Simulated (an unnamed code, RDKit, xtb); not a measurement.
**C4H5FO2S: ranking a sample of isomers**

Which of a sample of isomers of C4H5FO2S is the most stable in the gas at 298.15 K, and what are its properties? The sample is small against all isomers, and the most stable one of this formula need not be in it.

The funnel: GFN2-xTB relaxations, single points with a density functional, relaxations at r2SCAN-D4/def2-SVP, harmonic vibrations (at GFN2-xTB), and a last energy at a higher level. All values are calculated.

## Step 1: Candidates

Isomers were taken from a list of plausible structures; this is a sample, not all of them. That gives 14 candidates, of which 1 could not be built in three dimensions.

```tsv
label	SMILES	spin
c043	O=CO[C@@]1(F)C[C@@H]1S	singlet
c054	C#C[C@H](F)S(C)(=O)=O	singlet
c140	O=CO/C=C\SCF	singlet
c152	COC(=C=S)OCF	singlet
c207	O=C1C[S@@](=O)[C@H]1CF	singlet
c211	CC1=C(F)S(=O)(=O)C1	singlet
c356	O=S(=O)(CF)C1=CC1	singlet
c361	O=S1(=O)CC=C[C@@H]1F	singlet
c482	C#CCS(=O)(=O)CF	singlet
c507	CS(=O)(=O)[C@@H]1C=C1F	singlet
c560	O=C[C@@]1(F)CC[S@]1=O	singlet
c802	O=S1(=O)C=C(F)CC1	singlet
c926	O=C(O)/C=C\SCF	singlet
```

Candidates are built by distance geometry, with a force field where one applies, in up to four conformers (letters a to d).

## Step 2: Cheap relaxation of all starts

All 32 starts are relaxed the same way. One of them, c356b (taken from a list of plausible isomers, embedded by distance geometry and MMFF94), in full:

Contents of start.xyz:

```xyz
13
c356b
C     -2.401376     0.875517     1.013497
C      0.096904     0.463177    -0.068381
C      1.038669    -0.234646    -0.695707
C      1.463671     0.592113     0.363718
F     -2.606416     1.667393    -0.069614
O     -1.766879    -1.310452    -0.347220
O     -0.758897    -0.941869     1.946293
S     -1.234624    -0.435564     0.656726
H     -2.019298     1.535738     1.827295
H     -3.297458     0.433790     1.262599
H      0.979652    -1.246899    -0.922313
H      1.774035     0.081597     1.274884
H      1.969188     1.525573     0.145986
```

On the command line:

```bash
$ xtb start.xyz --gfn 2 --opt
```

What it wrote, cut to the lines that bear on the results:

```text
* xtb version 6.7.1
[...]
          :  # basis functions                  43          :
[...]
          :  # electrons                        46          :
[...]
          :  Hamiltonian                  GFN2-xTB          :
[...]
          :  net charge                          0          :
          :  unpaired electrons                  0          :
[...]
   *** convergence criteria satisfied after 12 iterations ***
[...]
   *** GEOMETRY OPTIMIZATION CONVERGED AFTER 30 ITERATIONS ***
[...]
   *** convergence criteria satisfied after 3 iterations ***
[...]
         ::                     SUMMARY                     ::
         :::::::::::::::::::::::::::::::::::::::::::::::::::::
         :: total energy             -27.078816790494 Eh    ::
         :: gradient norm              0.000498792489 Eh/a0 ::
         :: HOMO-LUMO gap              4.306144434055 eV    ::
         ::.................................................::
         :: SCC energy               -27.333000285494 Eh    ::
         :: -> isotropic ES            0.068512907648 Eh    ::
         :: -> anisotropic ES         -0.001233202432 Eh    ::
         :: -> anisotropic XC          0.000178274787 Eh    ::
         :: -> dispersion             -0.010137563476 Eh    ::
         :: repulsion energy           0.254183495000 Eh    ::
         :: add. restraining           0.000000000000 Eh    ::
         :: total charge               0.000000000000 e     ::
         :::::::::::::::::::::::::::::::::::::::::::::::::::::
[...]
        23        2.0000           -0.4322584             -11.7624 (HOMO)
        24                         -0.2740105              -7.4562 (LUMO)
[...]
     #   Z          covCN         q      C6AA      α(0)
     1   6          3.598     0.020    20.817     6.602
     2   6          2.931    -0.078    29.943     8.974
     3   6          2.888    -0.004    28.132     8.696
     4   6          3.804    -0.055    21.567     6.611
     5   9          0.810    -0.221    11.449     3.997
     6   8          0.860    -0.516    24.149     6.589
     7   8          0.860    -0.532    24.516     6.638
     8  16          3.688     1.011   106.348    17.357
     9   1          0.925     0.092     1.862     2.134
    10   1          0.925     0.097     1.812     2.105
    11   1          0.927     0.092     1.863     2.135
    12   1          0.925     0.047     2.355     2.400
    13   1          0.925     0.049     2.336     2.390
[...]
     #   Z sym  total        # sym  WBO       # sym  WBO       # sym  WBO
 ---------------------------------------------------------------------------
     1   6      3.889 --     5      0.969     9      0.965    10      0.962
                             8      0.747
     2   6      3.926 --     3      1.950     4      0.934     8      0.792
     3   6      3.941 --     2      1.950    11      0.960     4      0.945
     4   6      3.905 --    12      0.976    13      0.976     3      0.945
                             2      0.934
     5   9      1.041 --     1      0.969
     6   8      1.989 --     8      1.682     7      0.116
     7   8      1.969 --     8      1.662     6      0.116
     8  16      4.975 --     6      1.682     7      1.662     2      0.792
                             1      0.747
     9   1      0.992 --     1      0.965
    10   1      0.990 --     1      0.962
[...]
molecular dipole:
                 x           y           z       tot (Debye)
 q only:        0.808       1.103      -0.043
   full:        0.726       1.182       0.001       3.525
molecular quadrupole (traceless):
[...]
          | TOTAL ENERGY              -27.078816790494 Eh   |
          | GRADIENT NORM               0.000498792489 Eh/α |
          | HOMO-LUMO GAP               4.306144434055 eV   |
           -------------------------------------------------
[...]
```

Hardware: 4 threads of Arm Neoverse V1, shared host.

## Step 3: What the search left

32 of the 32 relaxations converged; 1 ended on a minimum already found. 31 distinct structures remain, the lowest 22 here:

```tsv
label	start	SMILES after	spin	energy (kcal/mol)
c926a	drawn	O=C(O)/C=C\SCF	singlet	0.0
c926c	drawn	O=C(O)/C=C\SCF	singlet	2.6
c926b	drawn	O=C(O)/C=C\SCF	singlet	3.7
c926d	drawn	O=C(O)/C=C\SCF	singlet	5.4
c043c	drawn	O=CO[C@@]1(F)C[C@@H]1S	singlet	6.6
c043b	drawn	O=CO[C@@]1(F)C[C@@H]1S	singlet	7.5
c043a	drawn	O=CO[C@@]1(F)C[C@@H]1S	singlet	7.8
c207b	drawn	O=C1C[S@@](=O)[C@H]1CF	singlet	10.8
c140a	drawn	O=CO/C=C\SCF	singlet	11.1
c140b	drawn	O=CO/C=C\SCF	singlet	11.2
c207c	drawn	O=C1C[S@@](=O)[C@H]1CF	singlet	12.8
c802a	drawn	O=S1(=O)C=C(F)CC1	singlet	13.0
c361a	drawn	O=S1(=O)CC=C[C@@H]1F	singlet	16.2
c560b	drawn	O=C[C@@]1(F)CC[S@]1=O	singlet	18.7
c560a	drawn	O=C[C@@]1(F)CC[S@]1=O	singlet	22.2
c211a	drawn	CC1=C(F)S(=O)(=O)C1	singlet	29.3
c152a	drawn	COC(=C=S)OCF	singlet	33.5
c152b	drawn	COC(=C=S)OCF	singlet	34.2
c482a	drawn	C#CCS(=O)(=O)CF	singlet	51.4
c054a	drawn	C#C[C@H](F)S(C)(=O)=O	singlet	51.6
c054b	drawn	C#C[C@H](F)S(C)(=O)=O	singlet	52.5
c482b	drawn	C#CCS(=O)(=O)CF	singlet	52.9
```

## Step 4: Single points on the low minima

A choice of the minima (the low ones first, few conformers of a pattern, up to a cap) and the lowest that fell apart get a single point at r2SCAN-D4/def2-SVP on the tight-binding geometry, and one at HF/STO-3G for comparison. The lowest singlets are also tried as triplets at the same geometry (label ending in t). Within 30 kcal/mol but not screened, among others: c926b, c926d, c043a. The first, c926a:

Contents of input.yaml:

```yaml
crystal:
  periodic: [false, false, false]
  atoms:
    - {symbol: C, position_ang: [-3.303581, 0.032300, -1.890690]}
    - {symbol: C, position_ang: [-3.145659, -0.167868, -0.466504]}
    - {symbol: C, position_ang: [-1.920870, 0.035433, 0.047506]}
    - {symbol: C, position_ang: [0.677648, 0.575814, 0.399287]}
    - {symbol: F, position_ang: [0.826640, -0.626547, 1.019421]}
    - {symbol: O, position_ang: [-2.378451, 0.374836, -2.605867]}
    - {symbol: O, position_ang: [-4.536054, -0.183558, -2.363151]}
    - {symbol: S, position_ang: [-0.586068, 0.497009, -0.942241]}
    - {symbol: H, position_ang: [-4.554335, -0.030849, -3.320414]}
    - {symbol: H, position_ang: [-3.993224, -0.467518, 0.123600]}
    - {symbol: H, position_ang: [-1.705709, -0.103059, 1.094011]}
    - {symbol: H, position_ang: [1.628679, 0.840168, -0.065240]}
    - {symbol: H, position_ang: [0.386574, 1.307246, 1.156697]}
basis:
  gaussian: {orbitals: def2-SVP}
total_charge: 0
hamiltonian: {xc: r2scan, dispersion: d4}
scf: {lower_state_search: "off"}
```

On the command line:

```bash
$ dft run input.yaml --threads 4 --pin off --max-ram 7830MiB --events-out events.jsonl --progress --plain --runs-dir runs
```

What it wrote, cut to the lines that bear on the results:

```text
Warning: RAYON_NUM_THREADS=4 ignored (pool sized by the plan → 4); use --threads N
Functional definition: r2SCAN
  name "r2SCAN"
[...]
1561 factors; their error is unknown
[...]
mean field -21857.22331466 eV, -803.2381414557 hartree, gradient 5.2e-6 eV, S^2 0.000000; 0 other end points of the search recorded, 0 dependent functions left out
reference -21857.22332393 eV, -803.2381417962 hartree; 35, 35 occupied and 106, 106 virtual orbitals, 1561 factors
Total energy: -21857.30775324 eV, -803.2412445162 hartree
Checks for a lower state left out: stability, starts, cluster_reference, orbital_swaps, neighbouring_geometries, increment
```

Run time: 2.1 s. Hardware: 4 threads of Arm Neoverse V1, shared host; peak memory 0.18 GiB.

Relative energies in kcal/mol, each column from its lowest structure that stays in one piece:

```tsv
label	SMILES	spin	GFN2-xTB	HF/STO-3G	r2SCAN-D4/def2-SVP
c926a	O=C(O)/C=C\SCF	singlet	0.0	3.9	0.0
c926c	O=C(O)/C=C\SCF	singlet	2.6	0.0	0.6
c140a	O=CO/C=C\SCF	singlet	11.1	2.0	15.6
c043b	O=CO[C@@]1(F)C[C@@H]1S	singlet	7.5	0.4	16.7
c140b	O=CO/C=C\SCF	singlet	11.2	4.0	16.8
c043c	O=CO[C@@]1(F)C[C@@H]1S	singlet	6.6	4.5	18.0
c207c	O=C1C[S@@](=O)[C@H]1CF	singlet	12.8	94.4	44.2
c207b	O=C1C[S@@](=O)[C@H]1CF	singlet	10.8	95.7	45.4
c560b	O=C[C@@]1(F)CC[S@]1=O	singlet	18.7	95.2	47.2
c802a	O=S1(=O)C=C(F)CC1	singlet	13.0	223.8	50.8
c560a	O=C[C@@]1(F)CC[S@]1=O	singlet	22.2	95.6	52.0
c361a	O=S1(=O)CC=C[C@@H]1F	singlet	16.2	228.9	57.3
c211a	CC1=C(F)S(=O)(=O)C1	singlet	29.3	240.3	70.6
c926at	O=C(O)/C=C\SCF	triplet	–	–	73.4
c140at	O=CO/C=C\SCF	triplet	–	–	97.6
```

Measured from c926a, GFN2-xTB misplaces c211a by 41 kcal/mol against r2SCAN-D4/def2-SVP, so minima dropped on its energies alone could hide the lowest isomer.

## Step 5: Relaxing the best candidates

3 candidates are relaxed at r2SCAN-D4/def2-SVP (chosen among the lowest in one piece, one conformer a pattern). The first, c926a:

Contents of input.yaml:

```yaml
basis:
  gaussian: {orbitals: def2-SVP}
crystal:
  periodic: [false, false, false]
  atoms:
    - symbol: C
      position_ang: [-3.303581, 0.032300, -1.890690]
    - symbol: C
      position_ang: [-3.145659, -0.167868, -0.466504]
    - symbol: C
      position_ang: [-1.920870, 0.035433, 0.047506]
    - symbol: C
      position_ang: [0.677648, 0.575814, 0.399287]
    - symbol: F
      position_ang: [0.826640, -0.626547, 1.019421]
    - symbol: O
      position_ang: [-2.378451, 0.374836, -2.605867]
    - symbol: O
      position_ang: [-4.536054, -0.183558, -2.363151]
    - symbol: S
      position_ang: [-0.586068, 0.497009, -0.942241]
    - symbol: H
      position_ang: [-4.554335, -0.030849, -3.320414]
    - symbol: H
      position_ang: [-3.993224, -0.467518, 0.123600]
    - symbol: H
      position_ang: [-1.705709, -0.103059, 1.094011]
    - symbol: H
      position_ang: [1.628679, 0.840168, -0.065240]
    - symbol: H
      position_ang: [0.386574, 1.307246, 1.156697]
hamiltonian: {xc: r2scan, dispersion: d4}
scf: {lower_state_search: "off"}
relax: {f_tol: 0.006}
```

On the command line:

```bash
$ dft run input.yaml --threads 4 --pin off --max-ram 7830MiB --events-out events.jsonl --progress --plain --runs-dir runs
```

What it wrote, cut to the lines that bear on the results:

```text
Warning: RAYON_NUM_THREADS=4 ignored (pool sized by the plan → 4); use --threads N
[...]
[... 2 set-up lines as earlier in the session ...]
[...]
1561 factors; their error is unknown
[...]
mean field -21857.22331410 eV, -803.2381414352 hartree, gradient 2.4e-6 eV, S^2 0.000000; 0 other end points of the search recorded, 0 dependent functions left out
[...]
reference -21857.22332337 eV, -803.2381417757 hartree; 35, 35 occupied and 106, 106 virtual orbitals, 1561 factors
relax step   1: F+E_penalty+E_count = -21857.30774341 eV  Δ(F+E_penalty+E_count) = +0.000e0 eV  max|allowed force component| = 1.177e0 eV/Å  Δτ_max = 0.0000 Å  (22 SCF iters, accepted)
[...]
relax step   3: F+E_penalty+E_count = -21857.46916709 eV  Δ(F+E_penalty+E_count) = -3.281e-2 eV  max|allowed force component| = 3.491e-1 eV/Å  Δτ_max = 0.0844 Å  (20 SCF iters, accepted)
[...]
Atom 4 at     0.850073    -0.641524     1.117804 Å, force     0.000384     0.000975    -0.001140 eV/Å
Atom 5 at    -2.512283     0.352796    -2.792001 Å, force    -0.000447    -0.001269     0.002076 eV/Å
Atom 6 at    -4.643487    -0.191081    -2.301904 Å, force    -0.001202    -0.001072     0.001721 eV/Å
Atom 7 at    -0.434433     0.480934    -0.929390 Å, force     0.000211    -0.000140    -0.000697 eV/Å
Atom 8 at    -4.701363    -0.047236    -3.262080 Å, force     0.000341     0.000379    -0.000666 eV/Å
Atom 9 at    -3.920645    -0.436050     0.108189 Å, force     0.000392     0.000499     0.000395 eV/Å
Atom 10 at    -1.689516    -0.123348     1.041532 Å, force     0.000185     0.000347     0.000409 eV/Å
Atom 11 at     1.680754     0.878626     0.056288 Å, force     0.000007     0.000227     0.000224 eV/Å
Atom 12 at     0.360792     1.310864     1.212365 Å, force    -0.000877     0.000719     0.000286 eV/Å
Dipole moment:    -0.049306     0.213235     0.295394 e Å
Checks for a lower state left out: stability, starts, cluster_reference, orbital_swaps, neighbouring_geometries, increment
```

Run time: 24 s. Hardware: 4 threads of Arm Neoverse V1, shared host; peak memory 0.19 GiB.

Energy change by step (eV): 0.0000, -0.1286, -0.1614, -0.1372, -0.1676, -0.1685, -0.1689, -0.1690, -0.1691, -0.1691.

After the run. Bond lengths: C1–C2 1.461 Å, C2–C3 1.354 Å, C4–F5 1.371 Å, C1–O6 1.218 Å, C1–O7 1.350 Å, C3–S8 1.740 Å, C4–S8 1.819 Å, O7–H9 0.973 Å, C2–H10 1.092 Å, C3–H11 1.096 Å, C4–H12 1.103 Å, C4–H13 1.103 Å. Some angles: C1–C2–C3 121.2°, C2–C1–O6 124.6°, C2–C1–O7 112.8°, O6–C1–O7 122.6°, C2–C3–S8 125.8°, F5–C4–S8 112.5°, C3–S8–C4 97.2°, C1–C2–H10 118.9°, C3–C2–H10 120.0°, C2–C3–H11 119.4°.

## Step 6: After refinement

```tsv
label	spin	r2SCAN-D4/def2-SVP (kcal/mol)	r2SCAN-D4/def2-SVP, relaxed (kcal/mol)	time
c926a	singlet	0.0	0.0	24 s
c140a	singlet	15.6	18.2	35 s
c043b	singlet	16.7	19.1	29 s
```

c926a: Bond lengths: C1–C2 1.461 Å, C2–C3 1.354 Å, C4–F5 1.371 Å, C1–O6 1.218 Å, C1–O7 1.350 Å, C3–S8 1.740 Å, C4–S8 1.819 Å, O7–H9 0.973 Å, C2–H10 1.092 Å, C3–H11 1.096 Å, C4–H12 1.103 Å, C4–H13 1.103 Å. Some angles: C1–C2–C3 121.2°, C2–C1–O6 124.6°, C2–C1–O7 112.8°, O6–C1–O7 122.6°, C2–C3–S8 125.8°, F5–C4–S8 112.5°, C3–S8–C4 97.2°, C1–C2–H10 118.9°, C3–C2–H10 120.0°, C2–C3–H11 119.4°.

c140a: Bond lengths: C2–C3 1.340 Å, C4–F5 1.372 Å, C1–O6 1.198 Å, C1–O7 1.357 Å, C2–O7 1.377 Å, C3–S8 1.755 Å, C4–S8 1.808 Å, C1–H9 1.109 Å, C2–H10 1.092 Å, C3–H11 1.094 Å, C4–H12 1.103 Å, C4–H13 1.103 Å. Some angles: C2–C3–S8 123.8°, C3–C2–O7 119.6°, F5–C4–S8 112.5°, O6–C1–O7 125.5°, C1–O7–C2 118.1°, C3–S8–C4 98.4°, C2–C3–H11 119.2°, S8–C3–H11 116.8°, C3–C2–H10 124.5°, O7–C2–H10 115.9°.

c043b: Bond lengths: C2–C3 1.478 Å, C2–C4 1.490 Å, C3–C4 1.536 Å, C2–F5 1.348 Å, C1–O6 1.194 Å, C1–O7 1.363 Å, C2–O7 1.396 Å, C4–S8 1.791 Å, C1–H9 1.111 Å, C3–H10 1.094 Å, C3–H11 1.093 Å, C4–H12 1.096 Å, S8–H13 1.352 Å. Some angles: C2–C3–C4 59.2°, C3–C2–C4 62.3°, C3–C2–F5 119.1°, C3–C2–O7 121.2°, C4–C2–F5 119.4°, C4–C2–O7 116.0°, F5–C2–O7 111.0°, C2–C4–C3 58.4°, C2–C4–S8 117.7°, C3–C4–S8 121.3°.

## Step 7: Harmonic analysis of the finalists

The lowest few in one piece go on as finalists. In this search the thermal terms come from GFN2-xTB at its own nearest minimum. The first, c926a:

Contents of start.xyz:

```xyz
13
c926a
C     -3.353760     0.034664    -1.971518
C     -3.095142    -0.143516    -0.544628
C     -1.857915     0.043786    -0.028453
C      0.712515     0.564493     0.480210
F      0.850073    -0.641524     1.117804
O     -2.512283     0.352796    -2.792001
O     -4.643487    -0.191081    -2.301904
S     -0.434433     0.480934    -0.929390
H     -4.701363    -0.047236    -3.262080
H     -3.920645    -0.436050     0.108189
H     -1.689516    -0.123348     1.041532
H      1.680754     0.878626     0.056288
H      0.360792     1.310864     1.212365
```

On the command line:

```bash
$ xtb start.xyz --gfn 2 --ohess tight
```

What it wrote, cut to the lines that bear on the results:

```text
* xtb version 6.7.1
[...]
          :  # basis functions                  43          :
[...]
          :  # electrons                        46          :
[...]
          :  Hamiltonian                  GFN2-xTB          :
[...]
          :  net charge                          0          :
          :  unpaired electrons                  0          :
[...]
   *** convergence criteria satisfied after 12 iterations ***
[...]
   *** GEOMETRY OPTIMIZATION CONVERGED AFTER 9 ITERATIONS ***
[...]
   *** convergence criteria satisfied after 3 iterations ***
[...]
         ::                     SUMMARY                     ::
         :::::::::::::::::::::::::::::::::::::::::::::::::::::
         :: total energy             -27.198663911923 Eh    ::
         :: gradient norm              0.000214331754 Eh/a0 ::
         :: HOMO-LUMO gap              2.884459138160 eV    ::
         ::.................................................::
         :: SCC energy               -27.428632396867 Eh    ::
         :: -> isotropic ES            0.061124206346 Eh    ::
         :: -> anisotropic ES          0.001959235461 Eh    ::
         :: -> anisotropic XC         -0.000929655435 Eh    ::
         :: -> dispersion             -0.009190915680 Eh    ::
         :: repulsion energy           0.229968484944 Eh    ::
         :: add. restraining           0.000000000000 Eh    ::
         :: total charge               0.000000000000 e     ::
         :::::::::::::::::::::::::::::::::::::::::::::::::::::
[...]
        23        2.0000           -0.3918188             -10.6619 (HOMO)
        24                         -0.2858167              -7.7775 (LUMO)
[...]
molecular dipole:
                 x           y           z       tot (Debye)
 q only:       -0.298       0.478       0.353
   full:       -0.457       0.487       0.452       2.051
molecular quadrupole (traceless):
[...]
          | TOTAL ENERGY              -27.198663911923 Eh   |
          | TOTAL ENTHALPY            -27.103407892045 Eh   |
          | TOTAL FREE ENERGY         -27.147146650257 Eh   |
          | GRADIENT NORM               0.000214395873 Eh/α |
[...]
```

## Step 8: Zero-point energy and free-energy terms

As xtb prints them, at 298.15 K, with its own treatment of low modes:

```tsv
label	SMILES	spin	lowest mode (cm⁻¹)	zero-point (kcal/mol)	G − E (kcal/mol)
c926a	O=C(O)/C=C\SCF	singlet	58	53.8	32.3
c140a	O=CO/C=C\SCF	singlet	30	53.1	30.9
c043b	O=CO[C@@]1(F)C[C@@H]1S	singlet	44	52.2	30.8
```

## Step 9: Last filter: a higher level

Single points at CCSD(T)/def2-SVP + MP2/def2-TZVPP - MP2/def2-SVP on the refined geometries decide the order.

c926a, CCSD(T)/def2-SVP:

Contents of input.yaml:

```yaml
crystal:
  periodic: [false, false, false]
  atoms:
    - {symbol: C, position_ang: [-3.353760, 0.034664, -1.971518]}
    - {symbol: C, position_ang: [-3.095142, -0.143516, -0.544628]}
    - {symbol: C, position_ang: [-1.857915, 0.043786, -0.028453]}
    - {symbol: C, position_ang: [0.712515, 0.564493, 0.480210]}
    - {symbol: F, position_ang: [0.850073, -0.641524, 1.117804]}
    - {symbol: O, position_ang: [-2.512283, 0.352796, -2.792001]}
    - {symbol: O, position_ang: [-4.643487, -0.191081, -2.301904]}
    - {symbol: S, position_ang: [-0.434433, 0.480934, -0.929390]}
    - {symbol: H, position_ang: [-4.701363, -0.047236, -3.262080]}
    - {symbol: H, position_ang: [-3.920645, -0.436050, 0.108189]}
    - {symbol: H, position_ang: [-1.689516, -0.123348, 1.041532]}
    - {symbol: H, position_ang: [1.680754, 0.878626, 0.056288]}
    - {symbol: H, position_ang: [0.360792, 1.310864, 1.212365]}
basis:
  gaussian: {orbitals: def2-SVP}
correlation: {method: ccsd_t, frozen_orbitals: {S: 5, F: 1, C: 1, H: 0, O: 1}}
```

On the command line:

```bash
$ dft run input.yaml --threads 4 --pin off --max-ram 7830MiB --events-out events.jsonl --progress --plain --runs-dir runs
```

What it wrote, cut to the lines that bear on the results:

```text
Warning: RAYON_NUM_THREADS=4 ignored (pool sized by the plan → 4); use --threads N
Functional definition: HF
  name "HF"
[...]
1392 factors; integrals over basis functions are off by at most 1.4e-3 eV
[...]
mean field -21785.96770759 eV, -800.6195461945 hartree, gradient 3.8e-6 eV, S^2 0.000000; 0 other end points of the search recorded, 0 dependent functions left out; unrestricted orbitals would lower it
12 core orbitals not correlated: weight in the atoms' cores, before any rotation towards them, 1.000 or more for the frozen orbitals, at most 0.000 for the correlated occupied ones
reference -21785.96770759 eV, -800.6195461945 hartree; 23, 23 occupied and 106, 106 virtual orbitals, 1392 factors
second order -32.78262511 eV of doubles, -0.00000000 eV of singles
cycle   1  -32.98655588 eV  change   -2.0e-1 eV  update   1.5e-1
[...]
cycle  10  -34.08503816 eV  change   -5.2e-5 eV  update   2.9e-5
perturbative correction -1.12228030 eV, -0.0412430401 hartree
Total energy: -21821.17502604 eV, -801.9133912833 hartree
```

It took 40 s on 4 threads of Arm Neoverse V1, shared host; peak memory 1.2 GiB.

(Part 1 of 2 ends here.)
